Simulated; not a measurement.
# ReSbC3: one candidate of a structure search, part 2 of 3

Aim: relax a trial structure of ReSbC3 and see where it ends.

DFT PBE, scalar-relativistic, plane waves, PAW. Earlier steps stand in the parts before.

## Step 4: Relaxation on the finer mesh

The end of the coarse run is made exact in the group found at a tolerance of 0.06 Å and reduced to its primitive cell.

The input, input.yaml:

```yaml
crystal:
  lattice:
    - [4.5588083161, 0.0, 0.0]
    - [-2.2794041581, 3.9480438127, 0.0]
    - [0.0, 0.0, 5.0767004703]
  atoms:
    - { symbol: Re, position: [0.0, 0.0, 0.5] }
    - { symbol: Sb, position: [0.0, 0.0, 0.0] }
    - { symbol: C, position: [0.5, 0.0, 0.0] }
    - { symbol: C, position: [0.0, 0.5, 0.0] }
    - { symbol: C, position: [0.5, 0.5, 0.0] }
basis:
  ecutwfc: 420
kpoints:
  mp_grid: { grid: [9, 9, 8] }
hamiltonian:
  xc: pbe
scf:
  occupations: { method: gaussian, width: 0.1 }
output:
  forces: true
  stress: true
  eigenvalues: true
relax:
  adjacent_minimum: "off"
  f_tol: 0.01
  max_steps: 80
  cell: { stress_tol: 0.05 }
```

On the command line:

```
$ dft run input.yaml --threads 1 --pin off --max-ram 2048MiB --backend cpu --events-out ev --progress --plain --runs-dir out
```

What it wrote:

```text
Warning: RAYON_NUM_THREADS=1 ignored (pool sized by the plan → 1); use --threads N
Engine: dft, aarch64-unknown-linux-gnu
Pseudopotentials: kind: paw
Pseudopotential: Re, paw, valence charge 15, recommended cutoff 420 eV (normal), Re.paw
Pseudopotential: Sb, paw, valence charge 15, recommended cutoff 420 eV (normal), Sb.paw
Pseudopotential: C, paw, valence charge 4, recommended cutoff 420 eV (normal), C.paw
Functional definition: PBE
  parameter kappa = 0.804
  parameter beta = 0.06672455060314922
  exchange = pbe_x(kappa = kappa, mu = beta*pi^2/3)
  correlation = pbe_c(beta = beta)
Crystal: 5 atoms, lattice volume = 91.372 Å³
Basis set: ecut = 420 eV, 1823 PW (Γ), exchange–correlation on 64×64×72 points (8 copies of the dense FFT grid, shifted against one another)
Bands: 26, of which v1, the nominal top of the filled ones, is band 21 counted from 1 (20 counted from 0)
Symmetry: 24 space group operations
Space group: P6/mmm (ITA 191), of the structure as read, at distance tolerance 4.5e-5 Å
k-points: 60 of 648
Non-local potential: Re, projectors of the file, l = 0: 3, l = 1: 2, l = 2: 2, l = 3: 1
Non-local potential: Sb, projectors of the file, l = 0: 2, l = 1: 2, l = 2: 2, l = 3: 2
Non-local potential: C, projectors of the file, l = 0: 2, l = 1: 2, l = 2: 1
PAW form: soft (Blöchl's): semilocal exchange-correlation on the pseudo side does not see the compensation charge
PAW one-centre angular grid: Re, 590 points (default); XC on 64 Gauss nodes
PAW one-centre angular grid: Sb, 590 points (default); XC on 64 Gauss nodes
PAW one-centre angular grid: C, 110 points (default); XC on 64 Gauss nodes
Initial density: superposition of atomic densities (neutral atoms: chi_scale 0, normalization atom), corrected by the library's trained network
Initial wavefunctions: pseudopotential atomic-orbital guess
Functional: x = pbe(κ = 0.804, μ = 0.2195149727645171), c = pbe(β = 0.06672455060314922)
SCF iter   1: F=—  HF=-18084.535291 eV  |F-HF|=—  |Δ(HF+E_count)|=         —  Δρ=2.08e-2  dr2=1.12e0  ethr=1.77e-3  ⟨swp⟩=5.4  Hψ=6429  notcnv=0
preconditioner: auto → LDOS  [metal: Δε(μ)=0.002 eV  Ē_g=5.704 eV  σ=0.100 eV  W_gap=0.01  n_scr=20 (ndim 8)  ℏωp=19.0 eV  f_vac=0.034  D(μ)=7.34/eV (n_scr^D=84)  β→1.0]
SCF iter   2: F=—  HF=-18084.500707 eV  |F-HF|=—  |Δ(HF+E_count)|=   3.46e-2  Δρ=1.47e-2  dr2=1.55e-1  ethr=1.77e-3  ⟨swp⟩=1.9  Hψ=2216  notcnv=0
SCF iter   3: F=—  HF=-18084.474550 eV  |F-HF|=—  |Δ(HF+E_count)|=   2.62e-2  Δρ=2.19e-3  dr2=2.85e-3  ethr=3.68e-4  ⟨swp⟩=1.8  Hψ=1683  notcnv=0  defer=1
SCF iter   4: F=—  HF=-18084.474476 eV  |F-HF|=—  |Δ(HF+E_count)|=   7.32e-5  Δρ=6.99e-4  dr2=6.78e-4  ethr=6.78e-6  ⟨swp⟩=2.1  Hψ=1999  notcnv=0  defer=1
SCF iter   5: F=—  HF=-18084.474569 eV  |F-HF|=—  |Δ(HF+E_count)|=   9.30e-5  Δρ=1.23e-4  dr2=1.86e-5  ethr=1.61e-6  ⟨swp⟩=2.1  Hψ=1816  notcnv=0  defer=1
SCF iter   6: F=—  HF=-18084.474596 eV  |F-HF|=—  |Δ(HF+E_count)|=   2.68e-5  Δρ=5.97e-5  dr2=4.94e-6  ethr=4.44e-8  ⟨swp⟩=2.0  Hψ=2243  notcnv=0  defer=1
SCF iter   7: F=-18084.474596 eV  HF=-18084.474596 eV  |F-HF|=5.90e-9  |Δ(HF+E_count)|=   3.40e-7  Δρ=1.01e-5  dr2=6.41e-8  ethr=2.38e-10  ⟨swp⟩=4.3  Hψ=6958  notcnv=0
SCF 1 converged in 7 iterations: F = -18084.474596 eV  dr2 = 6.41e-8
relax step   1: F+E_penalty+E_count = -18084.47459596 eV  Δ(F+E_penalty+E_count) = +0.000e0 eV  max|allowed force component| = 2.169e-30 eV/Å  Δτ_max = 0.0000 Å  P = -0.409 GPa  Ω = 91.372 Å³  (7 SCF iters, dr2 threshold 1.00e-7 eV, accepted)
Crystal: 5 atoms, lattice volume = 91.072 Å³
Initial density: handed on by an earlier stage of this run
Initial wavefunctions: those handed on with the density
iter 1 solved again at ethr=3.15e-6 eV; its pass at ethr=3.10e-3 eV (dr2=1.32e-3 eV) is discarded
SCF iter   1: F=—  HF=-18084.477117 eV  |F-HF|=—  |Δ(HF+E_count)|=         —  Δρ=9.15e-4  dr2=1.42e-3  ethr=3.15e-6  ⟨swp⟩=2.1  Hψ=8889  notcnv=0
preconditioner: auto → LDOS  [metal: Δε(μ)=0.012 eV  Ē_g=5.670 eV  σ=0.100 eV  W_gap=0.07  n_scr=20 (ndim 8)  ℏωp=19.1 eV  f_vac=0.020  D(μ)=7.38/eV (n_scr^D=84)  β→1.0]
SCF iter   2: F=—  HF=-18084.476992 eV  |F-HF|=—  |Δ(HF+E_count)|=   1.26e-4  Δρ=8.10e-4  dr2=4.09e-4  ethr=3.15e-6  ⟨swp⟩=2.3  Hψ=2413  notcnv=0
SCF iter   3: F=—  HF=-18084.476937 eV  |F-HF|=—  |Δ(HF+E_count)|=   5.50e-5  Δρ=2.99e-4  dr2=5.63e-5  ethr=9.73e-7  ⟨swp⟩=2.1  Hψ=2755  notcnv=0
SCF iter   4: F=—  HF=-18084.476923 eV  |F-HF|=—  |Δ(HF+E_count)|=   1.33e-5  Δρ=4.52e-5  dr2=1.69e-6  ethr=1.34e-7  ⟨swp⟩=1.6  Hψ=1632  notcnv=0
SCF iter   5: F=-18084.476924 eV  HF=-18084.476924 eV  |F-HF|=3.45e-9  |Δ(HF+E_count)|=   7.06e-8  Δρ=6.86e-6  dr2=3.58e-8  ethr=1.19e-9  ⟨swp⟩=6.0  Hψ=6466  notcnv=0
SCF 2 converged in 5 iterations: F = -18084.476924 eV  dr2 = 3.58e-8
relax step   2: F+E_penalty+E_count = -18084.47692357 eV  Δ(F+E_penalty+E_count) = -2.328e-3 eV  max|allowed force component| = 2.524e-30 eV/Å  Δτ_max = 0.0000 Å  P = -0.217 GPa  Ω = 91.072 Å³  energy of the carried Pulay correction = +4.100e-4 eV  (5 SCF iters, dr2 threshold 5.00e-7 eV, accepted)
Crystal: 5 atoms, lattice volume = 90.773 Å³
iter 1 solved again at ethr=2.28e-7 eV; its pass at ethr=3.10e-3 eV (dr2=9.57e-5 eV) is discarded
SCF iter   1: F=—  HF=-18084.477426 eV  |F-HF|=—  |Δ(HF+E_count)|=         —  Δρ=3.10e-4  dr2=8.93e-5  ethr=2.28e-7  ⟨swp⟩=2.0  Hψ=8792  notcnv=0
preconditioner: auto → LDOS  [metal: Δε(μ)=0.006 eV  Ē_g=5.688 eV  σ=0.100 eV  W_gap=0.04  n_scr=20 (ndim 8)  ℏωp=19.1 eV  f_vac=0.019  D(μ)=7.26/eV (n_scr^D=84)  β→1.0]
SCF iter   2: F=—  HF=-18084.477450 eV  |F-HF|=—  |Δ(HF+E_count)|=   2.43e-5  Δρ=3.80e-4  dr2=8.34e-5  ethr=2.13e-7  ⟨swp⟩=2.0  Hψ=2831  notcnv=0
SCF iter   3: F=—  HF=-18084.477430 eV  |F-HF|=—  |Δ(HF+E_count)|=   2.02e-5  Δρ=3.37e-5  dr2=1.58e-6  ethr=1.99e-7  ⟨swp⟩=2.1  Hψ=1924  notcnv=0
SCF iter   4: F=—  HF=-18084.477430 eV  |F-HF|=—  |Δ(HF+E_count)|=   1.11e-7  Δρ=1.14e-5  dr2=2.25e-7  ethr=3.76e-9  ⟨swp⟩=2.0  Hψ=2173  notcnv=0
SCF iter   5: F=-18084.477430 eV  HF=-18084.477430 eV  |F-HF|=1.64e-8  |Δ(HF+E_count)|=   8.52e-9  Δρ=3.69e-6  dr2=2.76e-8  ethr=3.04e-10  ⟨swp⟩=4.0  Hψ=5086  notcnv=0
SCF 3 converged in 5 iterations: F = -18084.477430 eV  dr2 = 2.76e-8
relax step   3: F+E_penalty+E_count = -18084.47742993 eV  Δ(F+E_penalty+E_count) = -5.064e-4 eV  max|allowed force component| = 3.944e-30 eV/Å  Δτ_max = 0.0000 Å  P = +0.068 GPa  Ω = 90.773 Å³  energy of the carried Pulay correction = +7.769e-4 eV  (5 SCF iters, dr2 threshold 1.28e-7 eV, accepted)
Crystal: 5 atoms, lattice volume = 90.841 Å³
iter 1 solved again at ethr=1.84e-8 eV; its pass at ethr=3.10e-3 eV (dr2=7.75e-6 eV) is discarded
SCF iter   1: F=—  HF=-18084.477342 eV  |F-HF|=—  |Δ(HF+E_count)|=         —  Δρ=8.35e-5  dr2=7.58e-6  ethr=1.84e-8  ⟨swp⟩=2.0  Hψ=8796  notcnv=0
preconditioner: auto → LDOS  [metal: Δε(μ)=0.008 eV  Ē_g=5.682 eV  σ=0.100 eV  W_gap=0.05  n_scr=20 (ndim 8)  ℏωp=19.1 eV  f_vac=0.019  D(μ)=7.29/eV (n_scr^D=84)  β→1.0]
SCF iter   2: F=—  HF=-18084.477366 eV  |F-HF|=—  |Δ(HF+E_count)|=   2.37e-5  Δρ=1.16e-4  dr2=7.86e-6  ethr=1.80e-8  ⟨swp⟩=2.0  Hψ=2831  notcnv=0
SCF iter   3: F=—  HF=-18084.477364 eV  |F-HF|=—  |Δ(HF+E_count)|=   1.86e-6  Δρ=2.03e-5  dr2=2.62e-7  ethr=1.80e-8  ⟨swp⟩=2.3  Hψ=2341  notcnv=0
SCF iter   4: F=-18084.477364 eV  HF=-18084.477364 eV  |F-HF|=7.06e-9  |Δ(HF+E_count)|=   5.92e-8  Δρ=2.36e-6  dr2=1.14e-8  ethr=5.93e-11  ⟨swp⟩=3.4  Hψ=6456  notcnv=0
SCF 4 converged in 4 iterations: F = -18084.477364 eV  dr2 = 1.14e-8
relax step   4: F+E_penalty+E_count = -18084.47736379 eV  Δ(F+E_penalty+E_count) = +6.614e-5 eV  max|allowed force component| = 2.156e-30 eV/Å  Δτ_max = 0.0000 Å  P = +0.001 GPa  Ω = 90.841 Å³  energy of the carried Pulay correction = +6.950e-4 eV  (4 SCF iters, dr2 threshold 2.49e-8 eV, accepted)
Initial wavefunctions: pseudopotential atomic-orbital guess (no wavefunctions were taken with the density)
iter 1 solved again at ethr=1.09e-6 eV; its pass at ethr=3.10e-3 eV (dr2=4.59e-4 eV) is discarded
SCF iter   1: F=—  HF=-18084.476637 eV  |F-HF|=—  |Δ(HF+E_count)|=         —  Δρ=2.49e-5  dr2=1.83e-7  ethr=1.09e-6  ⟨swp⟩=3.0  Hψ=10379  notcnv=0
eigensolver tolerance schedule: the retry pair's looser diagonalisation over-reported the residual by 2510.53 of it (diagonalisation noise at 7.76 of the residual, at the tolerance the schedule requests for it); recorded, not acted on — ethr = c·dr2/N_el stays at c = 1.0e-1
preconditioner: auto → LDOS  [metal: Δε(μ)=0.008 eV  Ē_g=5.682 eV  σ=0.100 eV  W_gap=0.04  n_scr=20 (ndim 8)  ℏωp=19.1 eV  f_vac=0.019  D(μ)=7.28/eV (n_scr^D=84)  β→1.0]
SCF iter   2: F=—  HF=-18084.476663 eV  |F-HF|=—  |Δ(HF+E_count)|=   2.68e-5  Δρ=5.67e-6  dr2=4.23e-8  ethr=4.35e-10  ⟨swp⟩=2.6  Hψ=3030  notcnv=0
SCF iter   3: F=—  HF=-18084.476663 eV  |F-HF|=—  |Δ(HF+E_count)|=   2.89e-9  Δρ=2.08e-6  dr2=2.64e-9  ethr=1.01e-10  ⟨swp⟩=1.3  Hψ=1767  notcnv=0
SCF iter   4: F=—  HF=-18084.476663 eV  |F-HF|=—  |Δ(HF+E_count)|=  1.71e-10  Δρ=1.45e-6  dr2=1.11e-9  ethr=6.28e-12  ⟨swp⟩=2.0  Hψ=2777  notcnv=0
SCF iter   5: F=—  HF=-18084.476663 eV  |F-HF|=—  |Δ(HF+E_count)|=  1.86e-10  Δρ=5.94e-7  dr2=2.32e-10  ethr=2.63e-12  ⟨swp⟩=1.0  Hψ=1561  notcnv=0
SCF iter   6: F=-18084.476663 eV  HF=-18084.476663 eV  |F-HF|=7.28e-12  |Δ(HF+E_count)|=  2.91e-11  Δρ=1.31e-7  dr2=1.07e-11  ethr=1.00e-12  ⟨swp⟩=4.2  Hψ=5199  notcnv=0
SCF 5 converged in 6 iterations: F = -18084.476663 eV  dr2 = 1.07e-11
relax step   5: F+E_penalty+E_count = -18084.47666337 eV  Δ(F+E_penalty+E_count) = +7.004e-4 eV  max|allowed force component| = 3.616e-31 eV/Å  Δτ_max = 0.0000 Å  P = -0.005 GPa  Ω = 90.841 Å³  stress off target by 7.96e-3 GPa  SCF on the basis re-selected at this cell (its energy is not comparable with the rows above)  (6 SCF iters)
basis re-selected at this cell: Δ(F+E_penalty+E_count) = +7.004e-4 eV, ΔP = -0.006 GPa vs the last step (what re-selecting the basis moved, of the pressure what is left beyond the Pulay correction that the steps carried, after the strain that the cell walked since its last selection, with what the two solves' SCF thresholds leave and, on support functions, any second-order correction that the steps lacked; it is no measure of the basis error at this ecutwfc). This SCF's stress stands 7.96e-3 GPa from its target on what of the cell is left free (relax.cell.stress_tol is 5.00e-2 GPa) and its largest allowed force component is 3.62e-31 eV/Å (relax.f_tol is 1.00e-2 eV/Å): within both
SCF converged after 6 iterations
Free energy (F): -18084.476663 eV
Harris-Foulkes:  -18084.476663 eV  (|F-HF|=7.28e-12)
Internal energy: -18084.440245 eV  (E = F + TS)
E sigma→0 (E₀):  -18084.458454 eV
Entropy (-TS):   -0.036418 eV (-7.284 meV/atom)
Fermi energy:    7.929478 eV
--- Per-component energies (eV) ---
  E_band       = -476.518039
  E_kinetic    = 975.032288
  E_local      = -3890.556506  (includes V_loc(G=0)·N_el)
  E_nonlocal   = 508.811536
  E_hartree    = 1574.391041
  E_xc         = -671.689147
  E_vxc        = -559.477406  (∫ρ·V_xc dr)
  E_paw        = -13532.645848  (= ΣΔE_a)
  E_vpaw       = -659.109980  (= ΣTr[D̂ρ^β])
  E_aug_tail   = -0.000072  (compensation charges beyond the density's cutoff)
  E_ewald      = -3047.783536
  E_smearing   = -0.036418  (= −TS)
  E_closure    = -0.000000  (closes the sum)
  Σ components = -18084.476663   (vs F -18084.476663, Δ=0.00e0)
--- Forces (eV/Å), atoms counted from 1 ---
  atom   1  Re     0.00000000    -0.00000000     0.00000000
  atom   2  Sb     0.00000000    -0.00000000     0.00000000
  atom   3  C      0.00000000     0.00000000     0.00000000
  atom   4  C      0.00000000    -0.00000000     0.00000000
  atom   5  C      0.00000000     0.00000000     0.00000000
  max |Σ_I F_I| component: 8.22e-31 eV/Å
--- Stress (GPa, compression-positive) ---
       -0.007957      -0.000000       0.000000
       -0.000000      -0.007957      -0.000000
        0.000000      -0.000000       0.001662
  P = ⅓ Tr σ = -0.0048 GPa (-0.048 kbar)
--- Band table (eV; the first three rows and the last of 60) ---
  k-point 0: bands = ["-71.4580", "-33.4401", "-33.4401", "-33.3173", "-21.1536", "-21.1536", "-21.1163", "-21.0189", "-21.0189", "-6.8830", "0.7183", "0.7183", "1.5089", "1.5089", "2.1074", "2.8123", "3.4464", "6.4592", "7.4038", "7.4038", "7.8605", "7.8605", "8.8659", "8.8659", "10.2835", "10.5434"]
  k-point 1: bands = ["-71.4580", "-33.4401", "-33.4401", "-33.3198", "-21.1535", "-21.1535", "-21.1086", "-21.0184", "-21.0184", "-6.8570", "0.7226", "0.7226", "1.4871", "1.4871", "2.0851", "2.8142", "3.3144", "6.6512", "7.4801", "7.4801", "7.7307", "7.7307", "9.0070", "9.0070", "9.0389", "10.6564"]
  k-point 2: bands = ["-71.4579", "-33.4403", "-33.4403", "-33.3257", "-21.1535", "-21.1535", "-21.0902", "-21.0172", "-21.0172", "-6.7924", "0.7331", "0.7331", "1.4353", "1.4353", "1.9543", "2.8187", "3.1804", "6.6732", "7.4977", "7.4977", "7.6710", "7.6710", "8.4082", "9.2659", "9.2659", "10.6577"]
  k-point 59: bands = ["-71.4578", "-33.4416", "-33.4416", "-33.3340", "-21.1525", "-21.1525", "-21.0606", "-21.0169", "-21.0169", "-4.1272", "-3.7871", "-3.7871", "2.8527", "3.1051", "4.8219", "4.8219", "5.8113", "5.8113", "7.6573", "7.6845", "7.6845", "8.2010", "8.2010", "9.9266", "9.9266", "10.0994"]
--- Relaxed structure (4 steps of the walk, 4 accepted, 1 SCFs on fresh bases) ---
  F+E_penalty+E_count = -18084.47666337 eV   max|allowed force component| = 3.616e-31 eV/Å   (the final SCF, on the basis selected at the relaxed cell)
  cell:  # Å, volume = 90.8407 Å³
    - [4.540918720677383, 2.875422124841194e-11, 1.009548379005351e-30]
    - [-2.2704593603635934, 3.93255096861257, 1.3835454934821637e-19]
    - [-2.3155054332509995e-33, 1.7790699370788088e-19, 5.087007706542738]
  atoms:
    - { symbol: Re, position: [7.52316384526264e-36, 6.018531076210112e-36, 0.49999999999999994] }
    - { symbol: Sb, position: [1.948714310353875e-35, -2.7439806779488197e-36, 9.055679078826712e-72] }
    - { symbol: C, position: [0.5, -8.077935669463161e-28, -2.1895288505075267e-47] }
    - { symbol: C, position: [-3.0760239891945975e-40, 0.5, 0.0] }
    - { symbol: C, position: [0.5, 0.5, -3.009265538105056e-36] }
```

Wall time 34 s (1 thread of Arm Neoverse V2, shared host); peak memory 0.44 GiB.

Relaxation path:

```
step  energy from step 1 (eV/cell)  largest force component (eV/Å)  pressure (GPa)  volume (Å³)
   1                        0.0000                          0.0000           -0.41        91.37
   2                       -0.0023                          0.0000           -0.22        91.07
   3                       -0.0028                          0.0000            0.07        90.77
   4                       -0.0028                          0.0000            0.00        90.84
   5                       -0.0021                          0.0000            0.00        90.84
```

Step 1 is the start. Step 5 repeats the geometry before it on a plane-wave basis chosen anew for that cell, so its energy need not be comparable with the rows above.

|  | before | after | change |
| --- | --- | --- | --- |
| a (Å) | 4.559 | 4.541 | -0.4 % |
| b (Å) | 4.559 | 4.541 | -0.4 % |
| c (Å) | 5.077 | 5.087 | +0.2 % |
| volume (Å³/atom) | 18.27 | 18.17 | -0.6 % |
| shortest distance (Å) | 2.279 | 2.270 | -0.4 % |
| space group (0.01 Å) | P6/mmm | P6/mmm | same |

Forces and stress were held to the start's 24 operations: a distortion of lower symmetry was not tested.

[end of part 2 of 3]
